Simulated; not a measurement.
# AgPbBrO: a short molecular-dynamics run

Aim: set AgPbBrO (a slab, 16 atoms, not relaxed) in motion for 60 steps of 0.5 fs under a Langevin thermostat at 300 K, and see how temperature, energy and positions respond.

Program: an electronic-structure code. Level of theory: DFT PBE, plane waves, PAW, scalar-relativistic, no spin polarisation. These are calculated values, not measurements.

### 1 The system as given

The cell holds 16 atoms (Ag4Br4O4Pb4): a = 4.187 Å, b = 4.017 Å, c = 30.955 Å, α = 90.00°, β = 90.00°, γ = 92.78°.

Coordinates:

```
CELL_PARAMETERS angstrom
4.18737 0.00000 0.00000
-0.19465 4.01245 0.00000
0.00000 0.00000 30.95547
ATOMIC_POSITIONS crystal
Pb 0.31086 0.81943 0.23259
Pb 0.42674 0.78420 0.58337
Pb 0.83516 0.27946 0.31372
Pb 0.98815 0.36398 0.66265
Ag 0.29019 0.74648 0.04330
Ag 0.40271 0.80368 0.39484
Ag 0.82516 0.35336 0.15306
Ag 0.93907 0.34988 0.50757
Br 0.32768 0.80025 0.13343
Br 0.51300 0.86756 0.48309
Br 0.77638 0.28362 0.06824
Br 0.88278 0.29316 0.41931
O 0.34791 0.29803 0.27429
O 0.45216 0.32791 0.62569
O 0.86038 0.82831 0.26371
O 0.97777 0.93983 0.62662
```

### 2 Molecular dynamics

Contents of input.yaml:

```yaml
crystal:
  lattice:
    - [4.187369, 0.0, 0.0]
    - [-0.194649, 4.01245, 0.0]
    - [0.0, 0.0, 30.955472]
  atoms:
    - { symbol: Pb, position: [0.310863, 0.819431, 0.232587] }
    - { symbol: Pb, position: [0.426743, 0.784197, 0.58337] }
    - { symbol: Pb, position: [0.835163, 0.279458, 0.313715] }
    - { symbol: Pb, position: [0.988154, 0.363976, 0.66265] }
    - { symbol: Ag, position: [0.290187, 0.746481, 0.043297] }
    - { symbol: Ag, position: [0.402709, 0.803683, 0.394836] }
    - { symbol: Ag, position: [0.825156, 0.353362, 0.153058] }
    - { symbol: Ag, position: [0.93907, 0.349882, 0.507568] }
    - { symbol: Br, position: [0.327682, 0.800252, 0.133427] }
    - { symbol: Br, position: [0.513004, 0.867556, 0.483087] }
    - { symbol: Br, position: [0.776381, 0.283622, 0.068237] }
    - { symbol: Br, position: [0.882783, 0.293158, 0.419314] }
    - { symbol: O, position: [0.347905, 0.298034, 0.274287] }
    - { symbol: O, position: [0.452157, 0.327907, 0.62569] }
    - { symbol: O, position: [0.860376, 0.828306, 0.263707] }
    - { symbol: O, position: [0.977769, 0.93983, 0.626617] }
kpoints:
  mp_grid: { grid: [4, 4, 1] }
magnetization:
  spin_polarized: false
scf:
  occupations: { method: fermi_dirac, width: 0.1 }
hamiltonian:
  pseudopotentials: { kind: paw }
  xc: pbe
basis:
  ecutwfc: 420
md:
  timestep: 0.5
  n_steps: 60
  ensemble: nvt_langevin
  temperature: 300.0
  initial_velocities: maxwell_boltzmann
  seed: 400686
```

The run is started by

```console
dft run input.yaml --threads 2 --pin off --max-ram 2560MiB --backend cpu --events-out ev --progress --plain --runs-dir out
```

Output, cut to the lines that bear on the results:

```text
Warning: md: disabling space-group detection — thermal motion breaks the input geometry's symmetry, so no spatial operation reduces the k-mesh or symmetrises the density; time reversal is kept, so that k and −k are solved as one point where they differ and the mesh holds both, and exact [...]
Warning: RAYON_NUM_THREADS=2 ignored (pool sized by the plan → 2); use --threads N
[...]
Pseudopotentials: kind: paw
Pseudopotential: Pb, paw, valence charge 14, recommended cutoff 420 eV (normal), Pb.paw
Pseudopotential: Ag, paw, valence charge 19, recommended cutoff 420 eV (normal), Ag.paw
Pseudopotential: Br, paw, valence charge 7, recommended cutoff 420 eV (normal), Br.paw
Pseudopotential: O, paw, valence charge 6, recommended cutoff 420 eV (normal), O.paw
Functional definition: PBE
[...]
Crystal: 16 atoms, lattice volume = 520.102 Å³
Basis set: ecut = 420 eV, 10129 PW (Γ), exchange–correlation on 60×54×432 points (8 copies of the dense FFT grid, shifted against one another)
Bands: 111, of which v1, the nominal top of the filled ones, is band 92 counted from 1 (91 counted from 0)
Symmetry: 1 space group operations
k-points: 10 of 16 (time reversal used)
[...]
SCF iter   1: F=—  HF=-91386.804965 eV  |F-HF|=—  |Δ(HF+E_count)|=         —  Δρ=3.14e-3  dr2=5.06e-1  ethr=1.77e-3  ⟨swp⟩=8.1  Hψ=5123  notcnv=0  defer=38
[...]
md step     0: t =     0.00 fs  T =   281.3 K  F+E_penalty+E_count = -91386.75671587 eV  E_kin = 0.581670 eV  (12 SCF iters)
[...]
md step     1: t =     0.50 fs  T =   278.9 K  F+E_penalty+E_count = -91386.76514532 eV  E_kin = 0.576801 eV  (7 SCF iters)
[...]
SCF iter   3: F=—  HF=-91386.776854 eV  |F-HF|=—  |Δ(HF+E_count)|=   5.61e-5  Δρ=6.25e-5  dr2=4.72e-5  ethr=1.66e-7  ⟨swp⟩=2.0  Hψ=1867  notcnv=0
```

### 3 The log goes on

Output, continued, cut to the lines that bear on the results:

```text
SCF iter   4: F=—  HF=-91386.776892 eV  |F-HF|=—  |Δ(HF+E_count)|=   3.80e-5  Δρ=1.08e-5  dr2=1.42e-6  ethr=2.57e-8  ⟨swp⟩=2.0  Hψ=1532  notcnv=0
[...]
md step     2: t =     1.00 fs  T =   279.7 K  F+E_penalty+E_count = -91386.77749873 eV  E_kin = 0.578485 eV  (7 SCF iters)
[...]
md step    16: t =     8.00 fs  T =   488.6 K  F+E_penalty+E_count = -91387.23046944 eV  E_kin = 1.010599 eV  (4 SCF iters)
[...]
md step    30: t =    15.00 fs  T =   661.9 K  F+E_penalty+E_count = -91387.64587963 eV  E_kin = 1.368935 eV  (7 SCF iters)
[...]
md step    44: t =    22.00 fs  T =   605.5 K  F+E_penalty+E_count = -91387.75223400 eV  E_kin = 1.252211 eV  (5 SCF iters)
[...]
md step    58: t =    29.00 fs  T =   556.0 K  F+E_penalty+E_count = -91387.73034037 eV  E_kin = 1.149906 eV  (4 SCF iters)
md step    59: t =    29.50 fs  T =   551.5 K  F+E_penalty+E_count = -91387.72907679 eV  E_kin = 1.140584 eV  (4 SCF iters)
[...]
md step    60: t =    30.00 fs  T =   529.2 K  F+E_penalty+E_count = -91387.72857102 eV  E_kin = 1.094510 eV  (7 SCF iters)
SCF converged after 7 iterations
Free energy (F): -91387.728571 eV
[...]
E sigma→0 (E₀):  -91387.704708 eV
Entropy (-TS):   -0.047725 eV (-2.983 meV/atom)
Fermi energy:    4.791583 eV
[...]
--- Forces (eV/Å), atoms counted from 1 ---
  atom   1  Pb     0.01990621    -0.04496481     2.86486921
  atom   2  Pb     0.16155950     0.62242284     0.45617271
  atom   3  Pb     0.04877118     0.48750480    -1.22780530
  atom   4  Pb    -0.43293008    -0.34667808    -0.81686135
  atom   5  Ag    -0.05475386    -0.00911390     0.09708201
  atom   6  Ag    -0.09667045    -0.05469579    -0.05133048
  atom   7  Ag    -0.00674966    -0.06140046     0.09215065
  atom   8  Ag     0.25109374     0.23346718    -0.25862632
[...]
--- MD trajectory: 60 steps, t = 0.0 → 30.0 fs ---
  final state: T = 529.2 K   F+E_penalty+E_count = -91387.72857102 eV   E_kin = 1.094510 eV
```

Wall time 8.2 min (2 threads of Intel Xeon 6975P-C (Granite Rapids), shared host); peak memory 1.5 GiB.

### 4 What the atoms did

The trajectory, every 3 steps (energies from step 0); msd is the mean square displacement from the start, the centre of mass held:

```tsv
time (fs)	T (K)	potential energy change (meV/atom)	msd O (Å²)	msd Ag (Å²)	msd Br (Å²)	msd Pb (Å²)
0.0	281	0.0	0.000	0.000	0.000	0.000
1.5	295	-2.3	0.000	0.000	0.000	0.000
3.0	340	-6.8	0.000	0.000	0.000	0.000
4.5	376	-12.6	0.001	0.000	0.000	0.000
6.0	444	-19.6	0.002	0.000	0.000	0.000
7.5	488	-27.1	0.004	0.001	0.000	0.000
9.0	532	-34.4	0.007	0.001	0.000	0.000
10.5	586	-41.0	0.011	0.001	0.001	0.000
12.0	588	-46.8	0.016	0.002	0.001	0.000
13.5	603	-51.7	0.022	0.002	0.001	0.000
15.0	662	-55.6	0.029	0.002	0.001	0.001
16.5	679	-58.5	0.038	0.003	0.002	0.001
18.0	685	-60.5	0.048	0.003	0.002	0.001
19.5	633	-61.7	0.058	0.004	0.003	0.001
21.0	626	-62.2	0.069	0.004	0.003	0.001
22.5	611	-62.2	0.081	0.005	0.004	0.001
24.0	612	-62.0	0.093	0.006	0.004	0.001
25.5	588	-61.7	0.105	0.006	0.005	0.001
27.0	556	-61.3	0.117	0.007	0.006	0.001
28.5	569	-61.0	0.128	0.008	0.007	0.002
30.0	529	-60.7	0.138	0.009	0.008	0.002
```

time (fs), T (K) and a bar:
```
      0.0        281 
      1.5        295 #
      2.5        318 ###
      4.0        366 ######
      5.0        390 ########
      6.5        467 ##############
      8.0        489 ################
      9.0        532 ###################
     10.5        586 #######################
     11.5        590 #######################
     13.0        608 #########################
     14.5        646 ###########################
     15.5        675 ##############################
     17.0        680 ##############################
     18.5        660 ############################
     19.5        633 ##########################
     21.0        626 ##########################
     22.0        605 ########################
     23.5        597 ########################
     25.0        606 ########################
     26.0        577 ######################
     27.5        555 #####################
     28.5        569 ######################
     30.0        529 ###################
```

### 5 Frames from the trajectory

Positions (Å) and forces (eV/Å):

```xyz
16
Lattice="4.187 0.000 0.000 -0.195 4.012 0.000 0.000 0.000 30.955" Properties=species:S:1:pos:R:3:forces:R:3 pbc="T T T" time_fs=5.0 T=390 dE=-0.2366
Pb    1.151    3.287    7.190    1.062   -0.206    0.977
Pb    1.636    3.149   18.055    0.215    0.848    1.905
Pb    3.447    1.115    9.719    0.020    0.109   -2.169
Pb    4.068    1.455   20.509   -0.572    1.020    1.021
Ag    1.063    3.003    1.354   -0.036   -0.022    0.394
Ag    1.519    3.214   12.237   -0.191   -0.150    0.161
Ag    3.394    1.421    4.730   -0.006   -0.021    0.132
Ag    3.849    1.408   15.713    0.327    0.307    0.014
Br    1.217    3.213    4.131   -0.237    0.033    0.073
Br    1.976    3.487   14.947   -0.917   -0.707    0.832
Br    3.190    1.140    2.112    0.246   -0.008   -1.821
Br    3.643    1.189   12.973    1.052    0.730   -1.278
O     1.408    1.200    8.523   -0.053    0.368    0.387
O     1.838    1.308   19.359    0.706    0.835   -0.292
O     3.431    3.343    8.185   -1.102   -0.270    1.365
O     3.882    3.737   19.364   -0.513   -2.865   -1.701
16
Lattice="4.187 0.000 0.000 -0.195 4.012 0.000 0.000 0.000 30.955" Properties=species:S:1:pos:R:3:forces:R:3 pbc="T T T" time_fs=10.0 T=557 dE=-0.6217
Pb    1.160    3.285    7.180    0.699   -0.145    1.553
Pb    1.637    3.151   18.052    0.271    0.817    1.688
Pb    3.447    1.110    9.725    0.041    0.162   -2.013
Pb    4.068    1.453   20.506   -0.520    0.285    0.235
Ag    1.060    3.010    1.370   -0.044   -0.023    0.342
Ag    1.510    3.206   12.253   -0.188   -0.143    0.119
Ag    3.400    1.424    4.722   -0.004   -0.025    0.144
Ag    3.835    1.411   15.717    0.320    0.303   -0.039
Br    1.218    3.217    4.131   -0.232    0.032    0.074
Br    1.969    3.493   14.940   -0.879   -0.670    0.829
Br    3.184    1.140    2.109    0.259    0.000   -1.817
Br    3.648    1.204   12.958    1.021    0.698   -1.136
O     1.416    1.207    8.558   -0.199    0.300    0.090
O     1.858    1.318   19.355    0.368    0.503   -0.094
O     3.400    3.353    8.223   -0.627   -0.324    0.907
O     3.843    3.662   19.299   -0.285   -1.769   -0.885
16
Lattice="4.187 0.000 0.000 -0.195 4.012 0.000 0.000 0.000 30.955" Properties=species:S:1:pos:R:3:forces:R:3 pbc="T T T" time_fs=15.0 T=662 dE=-0.8892
Pb    1.170    3.284    7.175    0.420   -0.101    2.051
Pb    1.639    3.155   18.050    0.307    0.772    1.359
Pb    3.445    1.107    9.728    0.066    0.245   -1.786
Pb    4.068    1.453   20.503   -0.500   -0.182   -0.398
Ag    1.056    3.016    1.387   -0.051   -0.023    0.284
Ag    1.500    3.200   12.269   -0.180   -0.132    0.075
Ag    3.401    1.426    4.712    0.002   -0.028    0.147
Ag    3.821    1.414   15.720    0.310    0.296   -0.101
Br    1.221    3.221    4.134   -0.227    0.031    0.080
Br    1.958    3.499   14.935   -0.821   -0.619    0.804
Br    3.179    1.139    2.100    0.270    0.007   -1.790
Br    3.655    1.221   12.938    0.968    0.647   -0.963
O     1.422    1.214    8.591   -0.368    0.249   -0.210
O     1.886    1.342   19.352   -0.002    0.066    0.113
O     3.363    3.360    8.266   -0.222   -0.408    0.447
O     3.800    3.561   19.229    0.027   -0.819   -0.111
16
Lattice="4.187 0.000 0.000 -0.195 4.012 0.000 0.000 0.000 30.955" Properties=species:S:1:pos:R:3:forces:R:3 pbc="T T T" time_fs=20.0 T=647 dE=-0.9907
Pb    1.179    3.282    7.172    0.233   -0.071    2.450
Pb    1.643    3.160   18.049    0.286    0.713    1.008
Pb    3.443    1.107    9.729    0.089    0.354   -1.529
Pb    4.067    1.452   20.496   -0.502   -0.350   -0.723
Ag    1.052    3.021    1.406   -0.057   -0.022    0.218
Ag    1.489    3.196   12.284   -0.161   -0.115    0.036
Ag    3.397    1.428    4.702    0.007   -0.033    0.134
Ag    3.809    1.420   15.721    0.296    0.280   -0.159
Br    1.222    3.224    4.136   -0.223    0.033    0.089
Br    1.943    3.505   14.934   -0.742   -0.554    0.750
Br    3.175    1.139    2.084    0.279    0.010   -1.733
Br    3.666    1.239   12.919    0.891    0.579   -0.782
O     1.425    1.220    8.619   -0.520    0.211   -0.480
O     1.915    1.374   19.359   -0.336   -0.375    0.240
O     3.328    3.364    8.313    0.079   -0.517    0.021
O     3.760    3.451   19.159    0.382   -0.144    0.460
16
Lattice="4.187 0.000 0.000 -0.195 4.012 0.000 0.000 0.000 30.955" Properties=species:S:1:pos:R:3:forces:R:3 pbc="T T T" time_fs=25.0 T=606 dE=-0.9888
Pb    1.189    3.280    7.171    0.109   -0.049    2.721
Pb    1.648    3.166   18.051    0.221    0.663    0.683
Pb    3.441    1.109    9.727    0.083    0.443   -1.312
Pb    4.068    1.451   20.489   -0.473   -0.364   -0.837
Ag    1.047    3.025    1.424   -0.056   -0.015    0.156
Ag    1.477    3.194   12.301   -0.136   -0.089   -0.010
Ag    3.395    1.432    4.690    0.000   -0.047    0.111
Ag    3.803    1.425   15.721    0.275    0.257   -0.210
Br    1.222    3.226    4.141   -0.195    0.044    0.074
Br    1.928    3.507   14.935   -0.657   -0.475    0.704
Br    3.177    1.140    2.064    0.267    0.004   -1.647
Br    3.678    1.259   12.899    0.801    0.496   -0.609
O     1.416    1.236    8.642   -0.612    0.154   -0.690
O     1.945    1.398   19.369   -0.640   -0.725    0.321
O     3.291    3.362    8.349    0.284   -0.573   -0.282
O     3.736    3.349   19.097    0.728    0.278    0.829
16
Lattice="4.187 0.000 0.000 -0.195 4.012 0.000 0.000 0.000 30.955" Properties=species:S:1:pos:R:3:forces:R:3 pbc="T T T" time_fs=30.0 T=529 dE=-0.9719
Pb    1.199    3.279    7.171    0.020   -0.045    2.865
Pb    1.650    3.172   18.052    0.162    0.622    0.456
Pb    3.437    1.112    9.724    0.049    0.488   -1.228
Pb    4.070    1.451   20.480   -0.433   -0.347   -0.817
Ag    1.043    3.029    1.442   -0.055   -0.009    0.097
Ag    1.463    3.195   12.315   -0.097   -0.055   -0.051
Ag    3.393    1.438    4.676   -0.007   -0.061    0.092
Ag    3.798    1.429   15.721    0.251    0.233   -0.259
Br    1.222    3.228    4.147   -0.173    0.053    0.042
Br    1.909    3.509   14.937   -0.560   -0.393    0.642
Br    3.178    1.140    2.042    0.256   -0.004   -1.563
Br    3.696    1.278   12.875    0.691    0.408   -0.424
O     1.400    1.262    8.647   -0.633    0.060   -0.783
O     1.970    1.405   19.374   -0.905   -0.956    0.349
O     3.261    3.349    8.376    0.412   -0.533   -0.433
O     3.723    3.262   19.050    1.022    0.537    1.014
```

### 6 Summary of results

| quantity | value |
| --- | --- |
| length | 60 steps of 0.5 fs |
| temperature, first and last step | 281 and 529 K |
| temperature, second half | mean 614 K, from 529 to 686 K |
| potential energy, second half | -61 meV/atom from the start |
| mean square displacement, second half | O 0.082, Ag 0.005, Br 0.004, Pb 0.001 Å² |
| bonds among non-metal atoms formed or broken | 0 |

Against a set 300 K the second half averages 614 K, going from 662 to 529 K over that half; the potential energy of that half lies 61 meV/atom under the start, and the run is not yet in equilibrium. No atom gets farther than 0.65 Å from its start, with the drift of the whole removed, against a typical spacing of 2.5 Å. A run of 30 fs with 16 atoms shows the motion but fixes no equilibrium value.
